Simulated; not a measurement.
# NiS2 (3R (MoS2) bulk type): Wannier runs under varied settings

Aim: run 2 Wannier inputs for NiS2 (3R (MoS2) bulk type) as typed, and read from each log whether it ends well.

Program: an electronic-structure code. Level of theory: plane waves, PAW; the settings change from run to run, as each input shows. These are calculated values, not measurements.

2 further runs of the same task are left out: 2 that didn't finish. Runs told in other sessions of the task aren't counted.

### Step 1. The system as given

It takes space group R3m (No. 160, trigonal). Conventional cell: a = 3.451 Å, b = 3.451 Å, c = 14.752 Å, α = 90.00°, β = 90.00°, γ = 120.00°. Ni (site symmetry 3m) has 6 S at 2.27 Å in its first shell of neighbours. Around S (site symmetry 3m) lie 1 S at 2.18 Å and 3 Ni at 2.27 Å.

Coordinates:

```
Ni S
1.0
     1.72553    0.99624    4.91730
    -1.72553    0.99624    4.91730
     0.00000   -1.99247    4.91730
Ni S
1 2
Direct
  0.99997 0.99997 0.99997
  0.40726 0.40726 0.40726
  0.25944 0.25944 0.25944
```

Cell and atoms come from an earlier r2SCAN+rVV10 relaxation. No spin polarisation is used; should the compound be magnetic, its bands and low-energy spectrum would differ.

### Step 2. Try 1

Contents of input.yaml:

```yaml
crystal:
  lattice:
    - [1.7255317181, 0.996236202, 4.9172995063]
    - [-1.7255317181, 0.996236202, 4.9172995063]
    - [0.0, -1.9924724039, 4.9172995063]
  atoms:
    - { symbol: Ni, position: [-3.1406e-05, -3.1406e-05, -3.1406e-05] }
    - { symbol: S, position: [0.4072587151, 0.4072587151, 0.4072587151] }
    - { symbol: S, position: [0.2594393576, 0.2594393576, 0.2594393576] }
kpoints:
  mp_grid: { grid: [6, 6, 6] }
  band_path:
    path:
      - [[0.0, 0.0, 0.0], [-0.5, -0.5, -0.5], [-0.5, -0.1940306966068, -0.8059693033932]]
      - [[-0.1940306966068, 0.1940306966068, -0.5], [-1.740633807934e-17, 1.793315838137e-17, -0.5], [0.0, 0.0, 0.0], [2.52907151139e-17, 0.3470153483034, -0.3470153483034]]
      - [[-0.3470153483034, 3.586631676274e-17, -0.6529846516966], [-0.5, -3.481267615867e-17, -0.5], [0.0, 0.0, 0.0]]
    npoints: 10
hamiltonian:
  xc: pbe
scf:
  occupations: { method: fermi_dirac, width: 0.02 }
  n_extra_bands: 11
output:
  forces: false
  stress: false
  eigenvalues: true
  wannier:
    kmesh: [6, 6, 6]
    projections: [{ species: Ni, l: d, shell: 3 }, { species: S, l: p, shell: 3 }]
    minimise: true
    write_hr: true
    conv_tol: 1.0e-08
    max_iter: 1000
    disentanglement: { window: [15.78, 1.78] }
```

Command:

```console
> dft run input.yaml --threads 4 --pin off --max-ram 3686MiB --backend cpu --events-out ev --progress --plain --runs-dir out
```

Standard output:

```text
Error: invalid value for `output.wannier.disentanglement.window`: [15.78, 1.78] eV must be finite with min < max
```

Wall time 0.06 s (4 threads of Arm Neoverse V1, shared host); peak memory 0.076 GiB.

What is wrong: Refused before any calculation. The outer window runs backwards. Fix: put the lower energy first.

### Step 3. Try 2

input.yaml: that of step 2 with these lines changed.

```diff
@@ -21,3 +21,3 @@
   occupations: { method: fermi_dirac, width: 0.02 }
-  n_extra_bands: 11
+  n_extra_bands: 12
 output:
@@ -28,3 +28,7 @@
     kmesh: [6, 6, 6]
-    projections: [{ species: Ni, l: d, shell: 3 }, { species: S, l: p, shell: 3 }]
+    projections:
+      - { species: S, l: s, shell: 3 }
+      - { species: S, l: p, shell: 3 }
+      - { species: Ni, l: s, shell: 4 }
+      - { species: Ni, l: p, shell: 4 }
     minimise: true
@@ -33,2 +37,2 @@
     max_iter: 1000
-    disentanglement: { window: [15.78, 1.78] }
+    disentanglement: { window: [-16.22, 25.78], frozen_window: [1.78, 11.28] }
```

Command:

```console
> dft run input.yaml --threads 4 --pin off --max-ram 3686MiB --backend cpu --events-out ev --progress --plain --runs-dir out
```

Standard output:

```text
Warning: RAYON_NUM_THREADS=4 ignored (pool sized by the plan → 4); use --threads N
basis.fft_grid_basis auto: the FFT boxes are laid along the combinations [[1, 0, -1], [0, 1, -1], [0, 0, 1]] of the cell's own vectors, 3.451, 3.451 and 5.306 Å long. The dense box has 24×24×36 points. Along the cell's own vectors, as sized, it would have 36×36×36, 2.25 times as many. Of the 6 symmetry operations that the crystal satisfies within crystal.symmetry.tolerance (time reversal apart; of a slab, those that keep its plane) the dense box along the cell's own vectors carries 6, and the one as laid loses 4 of those. basis.fft_grid_basis: typed keeps the cell's own vectors: state it where this run's energies or levels are differenced outside the engine with another run's, or held beside a run that keeps those vectors.
Ni: the file doesn't list 4p, so it is added from the neutral free atom; the dataset's partial waves leave at most 1.8e-2 of an orbital's norm unspanned inside its sphere
scf.n_extra_bands = 12 over 15 filled bands (N_el = 30.0): the run solves 27 bands
Engine: dft, aarch64-unknown-linux-gnu
Pseudopotentials: kind: paw
Pseudopotential: Ni, paw, valence charge 18, recommended cutoff 420 eV (normal), Ni.paw
Pseudopotential: S, paw, valence charge 6, recommended cutoff 420 eV (normal), S.paw
Functional definition: PBE
  parameter kappa = 0.804
  parameter beta = 0.06672455060314922
  exchange = pbe_x(kappa = kappa, mu = beta*pi^2/3)
  correlation = pbe_c(beta = beta)
Crystal: 3 atoms, lattice volume = 50.718 Å³
Basis set: ecut = 420 eV, 989 PW (Γ), FFT grids on a1−a3, a2−a3, a3
Bands: 27, of which v1, the nominal top of the filled ones, is band 15 counted from 1 (14 counted from 0)
Symmetry: 6 space group operations
Space group: R3m (ITA 160), of the structure as read, at distance tolerance 3.7e-5 Å
k-points: 32 of 216 (time reversal used)
Non-local potential: Ni, projectors of the file, l = 0: 3, l = 1: 2, l = 2: 3, l = 3: 1
Non-local potential: S, projectors of the file, l = 0: 2, l = 1: 2, l = 2: 2
PAW form: soft (Blöchl's): semilocal exchange-correlation on the pseudo side does not see the compensation charge
PAW one-centre angular grid: Ni, 590 points (default); XC on 64 Gauss nodes
PAW one-centre angular grid: S, 110 points (default); XC on 64 Gauss nodes
Initial density: superposition of atomic densities (neutral atoms: chi_scale 0, normalization atom), corrected by the library's trained network
Initial wavefunctions: pseudopotential atomic-orbital guess
Functional: x = pbe(κ = 0.804, μ = 0.2195149727645171), c = pbe(β = 0.06672455060314922)
SCF iter   1: F=—  HF=-7644.061606 eV  |F-HF|=—  |Δ(HF+E_count)|=         —  Δρ=2.18e-2  dr2=2.12e-1  ethr=1.77e-3  ⟨swp⟩=6.1  Hψ=4423  notcnv=0  defer=34
preconditioner: auto → LDOS  [metal: Δε(μ)=0.023 eV  Ē_g=14.021 eV  σ=0.020 eV  W_gap=0.29  n_scr=14 (ndim 8)  ℏωp=24.5 eV  f_vac=0.024  D(μ)=2.19/eV (n_scr^D=22)  β→1.0]
SCF iter   2: F=—  HF=-7644.045263 eV  |F-HF|=—  |Δ(HF+E_count)|=   1.63e-2  Δρ=5.12e-3  dr2=2.53e-2  ethr=7.08e-4  ⟨swp⟩=2.0  Hψ=1368  notcnv=0  defer=131
SCF iter   3: F=—  HF=-7644.046180 eV  |F-HF|=—  |Δ(HF+E_count)|=   9.17e-4  Δρ=9.23e-3  dr2=3.02e-2  ethr=8.45e-5  ⟨swp⟩=3.2  Hψ=1541  notcnv=0  defer=131
SCF iter   4: F=—  HF=-7644.041465 eV  |F-HF|=—  |Δ(HF+E_count)|=   4.72e-3  Δρ=1.18e-3  dr2=3.69e-4  ethr=8.45e-5  ⟨swp⟩=2.1  Hψ=1182  notcnv=0  defer=131
SCF iter   5: F=—  HF=-7644.041709 eV  |F-HF|=—  |Δ(HF+E_count)|=   2.44e-4  Δρ=4.04e-4  dr2=6.67e-5  ethr=1.23e-6  ⟨swp⟩=2.3  Hψ=1149  notcnv=0  defer=131
SCF iter   6: F=—  HF=-7644.041735 eV  |F-HF|=—  |Δ(HF+E_count)|=   2.63e-5  Δρ=8.71e-5  dr2=2.63e-6  ethr=2.22e-7  ⟨swp⟩=1.0  Hψ=747  notcnv=0  defer=131
SCF iter   7: F=—  HF=-7644.041739 eV  |F-HF|=—  |Δ(HF+E_count)|=   3.61e-6  Δρ=2.70e-5  dr2=4.09e-7  ethr=8.76e-9  ⟨swp⟩=2.6  Hψ=1091  notcnv=0  defer=131
SCF iter   8: F=-7644.041739 eV  HF=-7644.041739 eV  |F-HF|=2.71e-9  |Δ(HF+E_count)|=   2.24e-7  Δρ=5.13e-6  dr2=9.56e-9  ethr=3.33e-10  ⟨swp⟩=7.0  Hψ=3090  notcnv=0
SCF 1 converged in 8 iterations: F = -7644.041739 eV  dr2 = 9.56e-9
NSCF: frozen V_eff on 73 k-points
NSCF: frozen V_eff on 34 k-points
the Wannier pass solved 34 of the 216 points of its mesh, and has the states at the others by symmetry: states obtained by the crystal's operations at points that were solved too leave a residual of 2.95e-13 eV (read by the count's bands and the next), within 5.56e-6 eV
NSCF: frozen V_eff on 34 k-points
the Wannier pass solved 34 of the 216 points of its mesh, and has the states at the others by symmetry: states obtained by the crystal's operations at points that were solved too leave a residual of 3.17e-13 eV (read by the count's bands and the next), within 5.56e-6 eV
SCF converged after 8 iterations
Free energy (F): -7644.041739 eV
Harris-Foulkes:  -7644.041739 eV  (|F-HF|=2.71e-9)
Internal energy: -7644.038641 eV  (E = F + TS)
E sigma→0 (E₀):  -7644.040190 eV
Entropy (-TS):   -0.003098 eV (-1.033 meV/atom)
Fermi energy:    9.516423 eV
--- Per-component energies (eV) ---
  E_band       = -432.527024
  E_kinetic    = 497.007536
  E_local      = -5730.733811  (includes V_loc(G=0)·N_el)
  E_nonlocal   = 696.490812
  E_hartree    = 2463.930345
  E_xc         = -278.585472
  E_vxc        = -283.765838  (∫ρ·V_xc dr)
  E_paw        = -2832.642045  (= ΣΔE_a)
  E_vpaw       = -539.392800  (= ΣTr[D̂ρ^β])
  E_aug_tail   = 0.000472  (compensation charges beyond the density's cutoff)
  E_ewald      = -2459.506479
  E_smearing   = -0.003098  (= −TS)
  E_closure    = 0.000000  (closes the sum)
  Σ components = -7644.041739   (vs F -7644.041739, Δ=0.00e0)
--- Band table (eV; the first three rows and the last of 32) ---
  k-point 0: bands = ["-94.3543", "-55.1144", "-54.5972", "-54.5972", "-7.6315", "-2.9805", "1.8203", "4.2950", "4.2950", "5.9711", "5.9711", "7.6057", "9.6111", "9.6111", "9.7131", "9.7131", "11.5402", "12.3131", "16.1473", "16.1473", "17.0763", "18.4474", "19.5290", "19.5290", "21.2794", "21.2794", "22.4549"]
  k-point 1: bands = ["-94.3542", "-55.1143", "-54.5982", "-54.5975", "-7.4030", "-2.8802", "2.0688", "3.7555", "4.4123", "5.7459", "5.8022", "7.4710", "8.5693", "8.8375", "9.1628", "9.7476", "11.8913", "13.5215", "15.7720", "17.0728", "17.1704", "18.0787", "19.1292", "19.9253", "20.6510", "21.3837", "23.8217"]
  k-point 2: bands = ["-94.3542", "-55.1141", "-54.6001", "-54.5980", "-6.8833", "-2.6556", "2.1488", "3.1146", "4.6915", "5.2973", "5.3545", "7.0273", "7.8076", "7.9328", "8.2900", "9.8869", "11.7567", "13.8234", "14.8473", "16.6175", "18.4526", "18.9896", "19.8824", "20.8111", "22.1617", "22.5387", "24.1378"]
  k-point 31: bands = ["-94.3543", "-55.1144", "-54.5972", "-54.5972", "-7.3833", "-3.9653", "3.9692", "4.2386", "4.2386", "6.0281", "6.0281", "7.8970", "8.6027", "9.5314", "9.5314", "9.9344", "9.9344", "12.0125", "15.8954", "15.8954", "16.5587", "19.0904", "19.0904", "21.2349", "21.2349", "21.2889", "22.8021"]
Error: a combination of the trial orbitals is all but absent from the optimal subspace at ik = 0: its weight there is 2.7e-15 of the largest combination's or less, which the computation cannot tell from zero, so that the projections give no starting gauge (the trial orbitals are those of output.wannier.projections, and ik = 0 is k-point 1 of the .win and .amn files); move output.wannier.disentanglement.frozen_window, whose bands are always kept in the subspace
```

Wall time 7.6 s (4 threads of Arm Neoverse V1, shared host); peak memory 0.43 GiB.

What is wrong: It ended in an error. Some combination of the trial orbitals has almost no weight, at one k point, in the states chosen from the window. Fix: choose trial orbitals that match the bands, or move the windows as the message advises.

### Step 4. Summary

```tsv
try	settings	ended	fault	time
1	PBE, 11 functions, 6×6×6, window 15.78 to 1.78 eV	refused	the outer window runs backwards	0.06 s
2	PBE, 12 functions, 6×6×6, window -16.22 to 25.78 eV, frozen 1.78 to 11.28 eV	stopped by an error	some combination of the trial orbitals has almost no weight, at one k point, in the states chosen from the window	7.6 s
```

In words: 1 refused, 1 stopped by an error. No run passed without a fault or warning, so no result is quoted.
